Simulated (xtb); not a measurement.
# C2H2AlNO2 (SMILES N#C[C](=O)[AlH][OH]) at GFN2-xTB (symmetry threshold 0.3)

Wanted: the harmonic vibrations of C2H2AlNO2. 

Program for the calculation: xtb 6.7.1.

4 further runs of the same task are left out: 4 set aside as unsound or not needed.

## 1. The structure to begin with

C2H2AlNO2 has 8 atoms, charge 0, and is taken as a singlet. As SMILES, `N#C[C](=O)[AlH][OH]`. The shape was relaxed beforehand at GFN2-xTB. This is one conformer, not always the lowest.

Bond lengths: N1–C2 1.150 Å, C2–C3 1.419 Å, C3–O4 1.229 Å, C3–Al5 2.019 Å, Al5–O6 1.636 Å, Al5–H7 1.503 Å, O6–H8 0.947 Å. Angles: N1–C2–C3 171.4°, C2–C3–O4 125.4°, C2–C3–Al5 145.2°, O4–C3–Al5 89.3°, C3–Al5–O6 124.9°, C3–Al5–H7 109.5°, O6–Al5–H7 125.6°, Al5–O6–H8 175.9°.

## 2. Vibrational wavenumbers at GFN2-xTB (symmetry threshold 0.3)

The input, input.inp:

```
$chrg 0
$spin 0
$symmetry
   desy=0.3
$end
```

The input, struc.tmol:

```
$coord
     -5.003824702658     -3.201649589386      1.325907438082  n
     -3.231923001902     -2.579268290240      0.231793806447  c
     -1.001006825476     -1.534457613196     -0.827624453541  c
      0.026966391798     -2.254159807760     -2.782073697935  o
      1.713868211468      1.117546235581     -0.430781967370  al
      1.873946911485      3.150948237462      1.891426878138  o
      3.548905662047      0.925606753103     -2.591079078519  h
      2.073067353237      4.375452971697      3.182431074699  h
$end
```

The run is started by

```sh
$ xtb struc.tmol --hess --gfn 2 -I input.inp | tee run.log
```

Standard output:

```text
* xtb version 6.7.1
[...]
          :  # basis functions                  32          :
[...]
          :  # electrons                        30          :
[...]
          :  Hamiltonian                  GFN2-xTB          :
[...]
          :  net charge                          0          :
          :  unpaired electrons                  0          :
[...]
   *** convergence criteria satisfied after 13 iterations ***
[...]
         ::                     SUMMARY                     ::
         :::::::::::::::::::::::::::::::::::::::::::::::::::::
         :: total energy             -17.409709520788 Eh    ::
         :: gradient norm              0.000104598639 Eh/a0 ::
         :: HOMO-LUMO gap              1.605801259707 eV    ::
         ::.................................................::
         :: SCC energy               -17.621754216729 Eh    ::
         :: -> isotropic ES            0.066175447001 Eh    ::
         :: -> anisotropic ES          0.005784319587 Eh    ::
         :: -> anisotropic XC          0.010206111636 Eh    ::
         :: -> dispersion             -0.004133054636 Eh    ::
         :: repulsion energy           0.212044695941 Eh    ::
         :: add. restraining           0.000000000000 Eh    ::
         :: total charge               0.000000000000 e     ::
         :::::::::::::::::::::::::::::::::::::::::::::::::::::
[...]
        15        2.0000           -0.3950265             -10.7492 (HOMO)
        16                         -0.3360145              -9.1434 (LUMO)
[...]
     #   Z          covCN         q      C6AA      α(0)
     1   7 n        0.911    -0.179    24.883     7.215
     2   6 c        1.892     0.110    28.405     8.608
     3   6 c        2.668     0.137    24.982     8.178
     4   8 o        1.218    -0.273    19.102     5.871
     5  13 al       2.818     0.383    93.128    19.671
     6   8 o        1.542    -0.445    21.822     6.302
     7   1 h        0.888    -0.053     4.191     3.204
     8   1 h        0.807     0.321     0.661     1.277
[...]
     #   Z sym  total        # sym  WBO       # sym  WBO       # sym  WBO
 ---------------------------------------------------------------------------
     1   7 n    3.005 --     2 c    2.768
     2   6 c    3.944 --     1 n    2.768     3 c    1.094
     3   6 c    3.748 --     4 o    1.790     2 c    1.094     5 al   0.707
     4   8 o    2.248 --     3 c    1.790     5 al   0.313
     5  13 al   3.470 --     6 o    1.439     7 h    0.894     3 c    0.707
                             4 o    0.313
     6   8 o    2.346 --     5 al   1.439     8 h    0.856
     7   1 h    0.988 --     5 al   0.894
     8   1 h    0.896 --     6 o    0.856
 ---------------------------------------------------------------------------
[...]
molecular dipole:
                 x           y           z       tot (Debye)
 q only:        0.696       1.078       0.588
   full:        0.929       1.157       0.441       3.935
molecular quadrupole (traceless):
[...]
 projected vibrational frequencies (cm⁻¹)
eigval :       -0.00    -0.00     0.00     0.00     0.00     0.00
eigval :       53.21    76.43   151.04   169.79   247.28   391.50
eigval :      430.91   497.48   504.97   540.44   616.17   657.18
eigval :      906.31  1012.66  1625.90  1994.64  2302.42  3755.98
 reduced masses (amu)
   1: 16.49   2: 15.01   3: 16.19   4: 17.14   5: 16.56   6: 17.20   7: 17.95   8: 14.12
   9: 17.98  10: 11.84  11: 16.56  12:  7.31  13: 17.63  14: 10.81  15:  3.24  16:  3.06
  17: 10.60  18:  4.71  19: 19.00  20: 13.30  21: 13.61  22:  2.00  23: 12.83  24:  1.93
[...]
         ::                  THERMODYNAMIC                  ::
         :::::::::::::::::::::::::::::::::::::::::::::::::::::
         :: total free energy         -17.405966501571 Eh   ::
         ::.................................................::
         :: total energy              -17.409709520839 Eh   ::
         :: zero point energy           0.036301088024 Eh   ::
         :: G(RRHO) w/o ZPVE           -0.032558068757 Eh   ::
         :: G(RRHO) contrib.            0.003743019267 Eh   ::
         :::::::::::::::::::::::::::::::::::::::::::::::::::::
[...]
          | TOTAL ENERGY              -17.409709520839 Eh   |
          | TOTAL ENTHALPY            -17.364666793746 Eh   |
          | TOTAL FREE ENERGY         -17.405966501571 Eh   |
          | GRADIENT NORM               0.000104637595 Eh/α |
[...]
```

Standard error:

```text
normal termination of xtb
```

Wall time 0.4 s (1 thread of Intel Xeon at 2.70GHz, shared host).

## 3. Outcome

Level: GFN2-xTB (symmetry threshold 0.3).

| quantity | value |
| --- | --- |
| total energy | -17.40971 Eh |
| dipole moment | 3.94 D |
| HOMO energy | -10.75 eV |
| LUMO energy | -9.14 eV |
| HOMO–LUMO gap | 1.61 eV |
| dispersion energy | -10.85 kJ/mol |
| mean polarisability (D4 model) | 60.3 bohr³ |
| lowest harmonic wavenumber | 53 cm⁻¹ |
| highest harmonic wavenumber | 3756 cm⁻¹ |
| zero-point energy | 95.3 kJ/mol |

What this shows: All 18 modes are real, so the shape is a minimum at this level. Mulliken charges run from -0.44 on O6 to +0.38 on Al5.
